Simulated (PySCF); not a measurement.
# AsSe with other numerical set-ups, part 2 of 3

PySCF 2.14.0; each run moves one setting of the base script, with the edits that it forces.

## Step 4: 6-31g (core potential off)

Edit 2 changes basis set: sbkjc → 6-31g; core potential: on → off. The core potential changes with it: totals don't compare.

File input.py:

```python
from pyscf import gto, scf
from pyscf.geomopt.geometric_solver import optimize

mol = gto.M(
    atom='As 0 0 0; Se 0 0 2.405',
    basis='6-31g',
    charge=0,
    spin=1,
    verbose=4,
)
mf = scf.ROHF(mol)
mf = mf.density_fit(auxbasis='def2-universal-jkfit')
mf.kernel()
mol_eq = optimize(mf, maxsteps=30)
print('optimised geometry (angstrom)')
print(mol_eq.tostring('raw'))
print('orbital energies (hartree):', mf.mo_energy[..., max(0, mol.nelec[1]-3):mol.nelec[0]+3].round(4))
```

Launch:

```console
$ OMP_NUM_THREADS=1 python input.py
```

The log of the run:

```text
[... 14 set-up lines left out, the same as in an earlier log ...]
number of shells = 22
number of NR pGTOs = 180
number of NR cGTOs = 54
basis = 6-31g
[... 19 set-up lines left out, the same as in an earlier log ...]
init E= -4631.37481043452

WARN: HOMO -0.146571730493489 >= LUMO -0.146571730493482

cycle= 1 E= -4633.25228860102  delta_E= -1.88  |g|= 0.334  |ddm|=  1.3
  HOMO = -0.201791514767221  LUMO = -0.0833239684608298  gap/eV = 3.22367
cycle= 2 E= -4633.17793498174  delta_E= 0.0744  |g|= 0.52  |ddm|= 0.896
  HOMO = -0.186328638302622  LUMO = -0.0631417758761392  gap/eV = 3.35209
cycle= 3 E= -4633.29898799176  delta_E= -0.121  |g|= 0.051  |ddm|= 0.577
  HOMO = -0.177604341262372  LUMO = -0.0588497006644246  gap/eV = 3.23148
cycle= 4 E= -4633.3002107005  delta_E= -0.00122  |g|= 0.0227  |ddm|= 0.0522
  HOMO = -0.173368270162499  LUMO = -0.0570176636073159  gap/eV = 3.16606
cycle= 5 E= -4633.30141985945  delta_E= -0.00121  |g|= 0.0193  |ddm|= 0.0711
  HOMO = -0.175845648905922  LUMO = -0.0585359997358017  gap/eV = 3.19216
cycle= 6 E= -4633.3026494689  delta_E= -0.00123  |g|= 0.0127  |ddm|= 0.091
  HOMO = -0.177157230439835  LUMO = -0.058332220829393  gap/eV = 3.23339
cycle= 7 E= -4633.30329279657  delta_E= -0.000643  |g|= 0.00378  |ddm|= 0.098
  HOMO = -0.176891367062695  LUMO = -0.0579973154373574  gap/eV = 3.23527
cycle= 8 E= -4633.30316948465  delta_E= 0.000123  |g|= 0.00569  |ddm|= 0.048
  HOMO = -0.176562913864739  LUMO = -0.0580561825645738  gap/eV = 3.22473
cycle= 9 E= -4633.30329274983  delta_E= -0.000123  |g|= 0.00342  |ddm|= 0.0245
  HOMO = -0.17686351602947  LUMO = -0.0582774654473184  gap/eV = 3.22689
cycle= 10 E= -4633.30335984977  delta_E= -6.71e-05  |g|= 0.000571  |ddm|= 0.03
  HOMO = -0.176478777977017  LUMO = -0.0582265724998399  gap/eV = 3.21781
cycle= 11 E= -4633.30336166904  delta_E= -1.82e-06  |g|= 0.000312  |ddm|= 0.00429
  HOMO = -0.176406048950049  LUMO = -0.0582304703178735  gap/eV = 3.21572
cycle= 12 E= -4633.30336204716  delta_E= -3.78e-07  |g|= 0.000124  |ddm|= 0.00179
  HOMO = -0.176376767627903  LUMO = -0.0582312554519033  gap/eV = 3.21490
cycle= 13 E= -4633.30336210063  delta_E= -5.35e-08  |g|= 4.95e-05  |ddm|= 0.00136
  HOMO = -0.176382740274623  LUMO = -0.0582326983724597  gap/eV = 3.21503
cycle= 14 E= -4633.30336210855  delta_E= -7.92e-09  |g|= 5.48e-06  |ddm|= 0.000391
  HOMO = -0.176382770236087  LUMO = -0.0582323586721394  gap/eV = 3.21504
cycle= 15 E= -4633.30336210863  delta_E= -8.09e-11  |g|= 2.28e-07  |ddm|= 3.33e-05
  HOMO = -0.176382717128778  LUMO = -0.0582323756115013  gap/eV = 3.21503
Extra cycle  E= -4633.30336210863  delta_E= 9.09e-13  |g|= 2.1e-07  |ddm|= 9.2e-07
converged SCF energy = -4633.30336210863
Create scanner for <class 'pyscf.df.grad.rohf.Gradients'>
Create scanner for <class 'pyscf.df.df_jk.DFROHF'>
input.py

Current date and time:

#|     Arguments passed to driver run_optimizer():      |#
logIni                    <dir>
maxiter                   30
----------------------------------------------------------
Custom engine selected.
Bonds will be generated from interatomic distances less than 1.20 times sum of covalent radii
6 internal coordinates being used (instead of 6 Cartesians)
Internal coordinate system (atoms numbered from 1):
Distance 1-2
Translation-X 1-2
Translation-Y 1-2
Translation-Z 1-2
Rotation-A 1-2
Rotation-B 1-2
Rotation-C 1-2
> ===== Optimization Info: ====
> Job type: Energy minimization
> Maximum number of optimization cycles: 30
> Initial / maximum trust radius (Angstrom): 0.100 / 0.300
> Convergence Criteria:
> Will converge when all 5 criteria are reached:
>  |Delta-E| < 1.00e-06
>  RMS-Grad  < 3.00e-04
>  Max-Grad  < 4.50e-04
>  RMS-Disp  < 1.20e-03
>  Max-Disp  < 1.80e-03
> === End Optimization Info ===

Geometry optimization cycle 1
Cartesian coordinates (Angstrom)
 Atom        New coordinates             dX        dY        dZ
  As   0.000000   0.000000   0.000000    0.000000  0.000000  0.000000
  Se   0.000000   0.000000   2.405000    0.000000  0.000000 -0.000000

WARN: Mole.unit (angstrom) is changed to Bohr

New geometry
   1 As     0.000000000000   0.000000000000   0.000000000000 AA    0.000000000000   0.000000000000   0.000000000000 Bohr
   2 Se     0.000000000000   0.000000000000   2.405000000000 AA    0.000000000000   0.000000000000   4.544791329579 Bohr

******** <class 'pyscf.scf.hf.DFROHF_Scanner'> ********
method = DFROHF_Scanner
initial guess = minao
damping factor = 0
level_shift factor = 0
DIIS = <class 'pyscf.scf.diis.CDIIS'>
diis_start_cycle = 1
diis_space = 8
diis_damp = 0
SCF conv_tol = 1e-09
SCF conv_tol_grad = None
SCF max_cycles = 50
direct_scf = False
num. doubly occ = 33  num. singly occ = 1
Set gradient conv threshold to 3.16228e-05
******** <class 'pyscf.df.df.DF'> ********
auxbasis = def2-universal-jkfit
init E= -4633.30336210863
  HOMO = -0.176382774337284  LUMO = -0.0582323888734271  gap/eV = 3.21504
cycle= 1 E= -4633.30336210863  delta_E= -1.82e-12  |g|= 2.02e-07  |ddm|= 5.33e-07
  HOMO = -0.176382708369426  LUMO = -0.0582323712001243  gap/eV = 3.21503
Extra cycle  E= -4633.30336210863  delta_E= -1.82e-12  |g|= 2.72e-07  |ddm|= 6.08e-07
converged SCF energy = -4633.30336210863

******** <class 'pyscf.grad.rhf.Gradients_Scanner'> for <class 'pyscf.scf.hf.DFROHF_Scanner'> ********
unit = Eh/Bohr
--------------- DFROHF_Scanner gradients ---------------
         x                y                z
0 As     0.0000000000     0.0000000000    -0.0584123071
1 Se    -0.0000000000    -0.0000000000     0.0584123071
----------------------------------------------
cycle 1: E = -4633.30336211  dE = -4633.3  norm(grad) = 0.0826075
Step    0 : Gradient = 5.841e-02/5.841e-02 (rms/max) Energy = -4633.3033621086
Hessian Eigenvalues: 5.00000e-02 5.00000e-02 5.00000e-02 ... 5.00000e-02 5.00000e-02 1.14125e-01

Geometry optimization cycle 2
Cartesian coordinates (Angstrom)
 Atom        New coordinates             dX        dY        dZ
  As  -0.000000  -0.000000   0.100000   -0.000000 -0.000000  0.100000
  Se   0.000000   0.000000   2.305000    0.000000  0.000000 -0.100000
New geometry
   1 As    -0.000000000000  -0.000000000001   0.100000000003 AA   -0.000000000001  -0.000000000002   0.188972612463 Bohr
   2 Se     0.000000000000   0.000000000002   2.304999999997 AA    0.000000000000   0.000000000004   4.355818717117 Bohr

******** <class 'pyscf.scf.hf.DFROHF_Scanner'> ********
method = DFROHF_Scanner
initial guess = minao
damping factor = 0
level_shift factor = 0
DIIS = <class 'pyscf.scf.diis.CDIIS'>
diis_start_cycle = 1
diis_space = 8
diis_damp = 0
SCF conv_tol = 1e-09
SCF conv_tol_grad = None
SCF max_cycles = 50
direct_scf = False
num. doubly occ = 33  num. singly occ = 1
Set gradient conv threshold to 3.16228e-05
******** <class 'pyscf.df.df.DF'> ********
auxbasis = def2-universal-jkfit
init E= -4633.3920802942
  HOMO = -0.150656212966007  LUMO = -0.0224433466362415  gap/eV = 3.48885
cycle= 1 E= -4633.31524762875  delta_E= 0.0768  |g|= 0.0414  |ddm|= 0.183
  HOMO = -0.163683630442637  LUMO = -0.0439359063980387  gap/eV = 3.25850
cycle= 2 E= -4633.31627645652  delta_E= -0.00103  |g|= 0.012  |ddm|= 0.0891
  HOMO = -0.160362139267937  LUMO = -0.0406983104989456  gap/eV = 3.25622
cycle= 3 E= -4633.31641023548  delta_E= -0.000134  |g|= 0.00981  |ddm|= 0.0312
  HOMO = -0.159026219049815  LUMO = -0.0404105562870782  gap/eV = 3.22770
cycle= 4 E= -4633.31646290622  delta_E= -5.27e-05  |g|= 0.00286  |ddm|= 0.0143
  HOMO = -0.15949924222731  LUMO = -0.0409872009300409  gap/eV = 3.22488
cycle= 5 E= -4633.31649223311  delta_E= -2.93e-05  |g|= 0.00228  |ddm|= 0.0141
  HOMO = -0.159221331882788  LUMO = -0.0409735696298572  gap/eV = 3.21769
cycle= 6 E= -4633.31650007609  delta_E= -7.84e-06  |g|= 0.000828  |ddm|= 0.00657
  HOMO = -0.159049575529803  LUMO = -0.0409407562886539  gap/eV = 3.21390
cycle= 7 E= -4633.31650317407  delta_E= -3.1e-06  |g|= 0.000285  |ddm|= 0.00571
  HOMO = -0.159054778167669  LUMO = -0.0409495493075127  gap/eV = 3.21381
cycle= 8 E= -4633.31650354136  delta_E= -3.67e-07  |g|= 0.000161  |ddm|= 0.00158
  HOMO = -0.159029252230531  LUMO = -0.0409424626409276  gap/eV = 3.21331
cycle= 9 E= -4633.31650367818  delta_E= -1.37e-07  |g|= 7.32e-05  |ddm|= 0.00146
  HOMO = -0.159039561113154  LUMO = -0.0409422087379809  gap/eV = 3.21359
cycle= 10 E= -4633.31650368386  delta_E= -5.68e-09  |g|= 4.89e-06  |ddm|= 0.000301
  HOMO = -0.159040485924326  LUMO = -0.0409429923514306  gap/eV = 3.21360
cycle= 11 E= -4633.31650368388  delta_E= -2.55e-11  |g|= 6.26e-07  |ddm|= 1.94e-05
  HOMO = -0.159040542734232  LUMO = -0.0409430017837389  gap/eV = 3.21360
Extra cycle  E= -4633.31650368388  delta_E= 3.64e-12  |g|= 3.93e-07  |ddm|= 1.77e-06
converged SCF energy = -4633.31650368388

******** <class 'pyscf.grad.rhf.Gradients_Scanner'> for <class 'pyscf.scf.hf.DFROHF_Scanner'> ********
unit = Eh/Bohr
--------------- DFROHF_Scanner gradients ---------------
         x                y                z
0 As    -0.0000000000    -0.0000000000    -0.0027172858
1 Se     0.0000000000     0.0000000000     0.0027172858
----------------------------------------------
cycle 2: E = -4633.31650368  dE = -0.0131416  norm(grad) = 0.00384282
Step    1 : Displace = 1.000e-01/1.000e-01 (rms/max) Trust = 1.000e-01 (=) Grad = 2.717e-03/2.717e-03 (rms/max) E (change) = -4633.3165036839 (-1.314e-02) Quality = 0.944
Hessian Eigenvalues: 5.00000e-02 5.00000e-02 5.00000e-02 ... 5.00000e-02 5.00000e-02 1.47363e-01

Geometry optimization cycle 3
Cartesian coordinates (Angstrom)
 Atom        New coordinates             dX        dY        dZ
  As   0.000000  -0.000000   0.104879    0.000000  0.000000  0.004879
  Se  -0.000000   0.000000   2.300121   -0.000000 -0.000000 -0.004879
New geometry
   1 As     0.000000000001  -0.000000000000   0.104878866645 AA    0.000000000001  -0.000000000001   0.198192334213 Bohr
   2 Se    -0.000000000001   0.000000000001   2.300121133357 AA   -0.000000000002   0.000000000001   4.346598995369 Bohr

******** <class 'pyscf.scf.hf.DFROHF_Scanner'> ********
method = DFROHF_Scanner
initial guess = minao
damping factor = 0
level_shift factor = 0
DIIS = <class 'pyscf.scf.diis.CDIIS'>
diis_start_cycle = 1
diis_space = 8
diis_damp = 0
SCF conv_tol = 1e-09
SCF conv_tol_grad = None
SCF max_cycles = 50
direct_scf = False
num. doubly occ = 33  num. singly occ = 1
Set gradient conv threshold to 3.16228e-05
******** <class 'pyscf.df.df.DF'> ********
auxbasis = def2-universal-jkfit
init E= -4633.31988998337
  HOMO = -0.157896844732067  LUMO = -0.0391666345854835  gap/eV = 3.23081
cycle= 1 E= -4633.3165119281  delta_E= 0.00338  |g|= 0.00224  |ddm|= 0.0101
  HOMO = -0.158283374174387  LUMO = -0.0401678528204288  gap/eV = 3.21409
cycle= 2 E= -4633.31651453152  delta_E= -2.6e-06  |g|= 0.000802  |ddm|= 0.00476
  HOMO = -0.158194671443871  LUMO = -0.0400341790955734  gap/eV = 3.21531
cycle= 3 E= -4633.3165149497  delta_E= -4.18e-07  |g|= 0.000694  |ddm|= 0.00186
  HOMO = -0.158093248382916  LUMO = -0.0399950787416818  gap/eV = 3.21361
cycle= 4 E= -4633.31651518618  delta_E= -2.36e-07  |g|= 0.000185  |ddm|= 0.000886
  HOMO = -0.158106782258465  LUMO = -0.0400218544635447  gap/eV = 3.21325
cycle= 5 E= -4633.31651530355  delta_E= -1.17e-07  |g|= 0.000119  |ddm|= 0.000864
  HOMO = -0.158093014019371  LUMO = -0.040020725441507  gap/eV = 3.21291
cycle= 6 E= -4633.31651533769  delta_E= -3.41e-08  |g|= 5.66e-05  |ddm|= 0.000423
  HOMO = -0.158081416078491  LUMO = -0.0400190788531676  gap/eV = 3.21264
cycle= 7 E= -4633.3165153546  delta_E= -1.69e-08  |g|= 2.11e-05  |ddm|= 0.000432
  HOMO = -0.158082086372494  LUMO = -0.0400196090722265  gap/eV = 3.21264
cycle= 8 E= -4633.31651535671  delta_E= -2.11e-09  |g|= 8.16e-06  |ddm|= 0.000148
  HOMO = -0.158080780826963  LUMO = -0.0400189556053201  gap/eV = 3.21263
cycle= 9 E= -4633.316515357  delta_E= -2.96e-10  |g|= 3.61e-06  |ddm|= 7.37e-05
  HOMO = -0.158081807187136  LUMO = -0.0400192761560332  gap/eV = 3.21265
Extra cycle  E= -4633.316515357  delta_E=    0  |g|= 3.18e-06  |ddm|= 8.97e-06
converged SCF energy = -4633.316515357

******** <class 'pyscf.grad.rhf.Gradients_Scanner'> for <class 'pyscf.scf.hf.DFROHF_Scanner'> ********
unit = Eh/Bohr
--------------- DFROHF_Scanner gradients ---------------
         x                y                z
0 As    -0.0000000000    -0.0000000000     0.0014799972
1 Se     0.0000000000    -0.0000000000    -0.0014799972
----------------------------------------------
cycle 3: E = -4633.31651536  dE = -1.16731e-05  norm(grad) = 0.00209303
Step    2 : Displace = 4.879e-03/4.879e-03 (rms/max) Trust = 1.414e-01 (+) Grad = 1.480e-03/1.480e-03 (rms/max) E (change) = -4633.3165153570 (-1.167e-05) Quality = 0.466
Hessian Eigenvalues: 5.00000e-02 5.00000e-02 5.00000e-02 ... 5.00000e-02 5.00000e-02 2.27625e-01

Geometry optimization cycle 4
Cartesian coordinates (Angstrom)
 Atom        New coordinates             dX        dY        dZ
  As   0.000000   0.000000   0.103159    0.000000  0.000000 -0.001720
  Se  -0.000000   0.000000   2.301841    0.000000  0.000000  0.001720
New geometry
   1 As     0.000000000002   0.000000000001   0.103158537346 AA    0.000000000004   0.000000000001   0.194941382995 Bohr
   2 Se    -0.000000000001   0.000000000001   2.301841462663 AA   -0.000000000002   0.000000000002   4.349849946601 Bohr

******** <class 'pyscf.scf.hf.DFROHF_Scanner'> ********
method = DFROHF_Scanner
initial guess = minao
damping factor = 0
level_shift factor = 0
DIIS = <class 'pyscf.scf.diis.CDIIS'>
diis_start_cycle = 1
diis_space = 8
diis_damp = 0
SCF conv_tol = 1e-09
SCF conv_tol_grad = None
SCF max_cycles = 50
direct_scf = False
num. doubly occ = 33  num. singly occ = 1
Set gradient conv threshold to 3.16228e-05
******** <class 'pyscf.df.df.DF'> ********
auxbasis = def2-universal-jkfit
init E= -4633.31534939786
  HOMO = -0.158479858654814  LUMO = -0.040644829491967  gap/eV = 3.20645
cycle= 1 E= -4633.31651966323  delta_E= -0.00117  |g|= 0.000793  |ddm|= 0.00359
  HOMO = -0.158350774843107  LUMO = -0.0402936516019423  gap/eV = 3.21250
cycle= 2 E= -4633.31651998655  delta_E= -3.23e-07  |g|= 0.000292  |ddm|= 0.00169
  HOMO = -0.158379385740713  LUMO = -0.0403395353800251  gap/eV = 3.21203
cycle= 3 E= -4633.31652004004  delta_E= -5.35e-08  |g|= 0.000251  |ddm|= 0.000668
  HOMO = -0.15841634159287  LUMO = -0.0403541554002862  gap/eV = 3.21264
cycle= 4 E= -4633.31652007076  delta_E= -3.07e-08  |g|= 6.65e-05  |ddm|= 0.000319
  HOMO = -0.158411759411655  LUMO = -0.0403447587160812  gap/eV = 3.21277
cycle= 5 E= -4633.31652008576  delta_E= -1.5e-08  |g|= 4.22e-05  |ddm|= 0.000309
  HOMO = -0.15841663993014  LUMO = -0.0403451615192765  gap/eV = 3.21289
cycle= 6 E= -4633.31652009012  delta_E= -4.36e-09  |g|= 2.02e-05  |ddm|= 0.000152
  HOMO = -0.15842077604534  LUMO = -0.0403457304033497  gap/eV = 3.21299
cycle= 7 E= -4633.31652009227  delta_E= -2.14e-09  |g|= 7.56e-06  |ddm|= 0.000154
  HOMO = -0.158420521798488  LUMO = -0.0403455424667074  gap/eV = 3.21298
cycle= 8 E= -4633.31652009254  delta_E= -2.75e-10  |g|= 2.9e-06  |ddm|= 5.32e-05
  HOMO = -0.158420828993134  LUMO = -0.0403457346391569  gap/eV = 3.21299
Extra cycle  E= -4633.31652009256  delta_E= -2.36e-11  |g|= 2.15e-06  |ddm|= 7.28e-06
converged SCF energy = -4633.31652009256

******** <class 'pyscf.grad.rhf.Gradients_Scanner'> for <class 'pyscf.scf.hf.DFROHF_Scanner'> ********
unit = Eh/Bohr
--------------- DFROHF_Scanner gradients ---------------
         x                y                z
0 As    -0.0000000000    -0.0000000000    -0.0000200127
1 Se     0.0000000000     0.0000000000     0.0000200127
----------------------------------------------
cycle 4: E = -4633.31652009  dE = -4.73556e-06  norm(grad) = 2.83023e-05
Step    3 : Displace = 1.720e-03/1.720e-03 (rms/max) Trust = 1.414e-01 (=) Grad = 2.001e-05/2.001e-05 (rms/max) E (change) = -4633.3165200926 (-4.736e-06) Quality = 0.984
Hessian Eigenvalues: 5.00000e-02 5.00000e-02 5.00000e-02 ... 5.00000e-02 5.00000e-02 2.30703e-01

Geometry optimization cycle 5
Cartesian coordinates (Angstrom)
 Atom        New coordinates             dX        dY        dZ
  As   0.000000   0.000000   0.103181    0.000000  0.000000  0.000023
  Se  -0.000000   0.000000   2.301819   -0.000000 -0.000000 -0.000023
New geometry
   1 As     0.000000000002   0.000000000001   0.103181489511 AA    0.000000000005   0.000000000003   0.194984756301 Bohr
   2 Se    -0.000000000003   0.000000000001   2.301818510496 AA   -0.000000000005   0.000000000002   4.349806573292 Bohr

******** <class 'pyscf.scf.hf.DFROHF_Scanner'> ********
method = DFROHF_Scanner
initial guess = minao
damping factor = 0
level_shift factor = 0
DIIS = <class 'pyscf.scf.diis.CDIIS'>
diis_start_cycle = 1
diis_space = 8
diis_damp = 0
SCF conv_tol = 1e-09
SCF conv_tol_grad = None
SCF max_cycles = 50
direct_scf = False
num. doubly occ = 33  num. singly occ = 1
Set gradient conv threshold to 3.16228e-05
******** <class 'pyscf.df.df.DF'> ********
auxbasis = def2-universal-jkfit
init E= -4633.31653576808
  HOMO = -0.158415280076523  LUMO = -0.0403373148277524  gap/eV = 3.21307
cycle= 1 E= -4633.31652009337  delta_E= 1.57e-05  |g|= 1.05e-05  |ddm|= 4.76e-05
  HOMO = -0.158417228215444  LUMO = -0.0403420755157198  gap/eV = 3.21299
cycle= 2 E= -4633.31652009342  delta_E= -4.91e-11  |g|= 3.36e-06  |ddm|= 2.22e-05
  HOMO = -0.15841655259346  LUMO = -0.0403412802706722  gap/eV = 3.21299
Extra cycle  E= -4633.31652009343  delta_E= -1.27e-11  |g|= 3.63e-06  |ddm|= 8.89e-06
converged SCF energy = -4633.31652009343

******** <class 'pyscf.grad.rhf.Gradients_Scanner'> for <class 'pyscf.scf.hf.DFROHF_Scanner'> ********
unit = Eh/Bohr
--------------- DFROHF_Scanner gradients ---------------
         x                y                z
0 As     0.0000000000    -0.0000000000     0.0000004136
1 Se    -0.0000000000    -0.0000000000    -0.0000004136
----------------------------------------------
cycle 5: E = -4633.31652009  dE = -8.68567e-10  norm(grad) = 5.84959e-07
Step    4 : Displace = 2.295e-05/2.295e-05 (rms/max) Trust = 2.000e-01 (+) Grad = 4.136e-07/4.136e-07 (rms/max) E (change) = -4633.3165200934 (-8.686e-10) Quality = 1.001
Hessian Eigenvalues: 5.00000e-02 5.00000e-02 5.00000e-02 ... 5.00000e-02 5.00000e-02 2.30703e-01
Converged! =D

    #| If this code has benefited your research, please support us by citing: |#
    #| Wang, L.-P.; Song, C.C. (2016) "Geometry optimization made simple with |#
    #| translation and rotation coordinates", J. Chem, Phys. 144, 214108.     |#
    #|                                     |#
optimised geometry (angstrom)
As          0.00000000        0.00000000        0.10318149
Se         -0.00000000        0.00000000        2.30181851
orbital energies (hartree): [-0.4008 -0.3698 -0.3485 -0.1764 -0.0582  0.0632  0.2825]
```

Wall time 12 s (1 thread of Arm Neoverse V1, shared host); peak memory 0.2 GiB.

This run: at the starting geometry E(SCF) = -4633.303362 Eh, 15 cycles, optimised bond 2.199 Å in 5 steps; the optimisation lowers the energy by 0.358 eV.

Step by step:

| step | energy from step 1 (hartree) |
| --- | --- |
| 1 | 0.000000 |
| 2 | -0.013142 |
| 3 | -0.013153 |
| 4 | -0.013158 |
| 5 | -0.013158 |

The bond:

| bond | before (Å) | after (Å) | change (Å) |
| --- | --- | --- | --- |
| As1–Se2 | 2.405 | 2.199 | -0.206 |

[end of part 2 of 3]
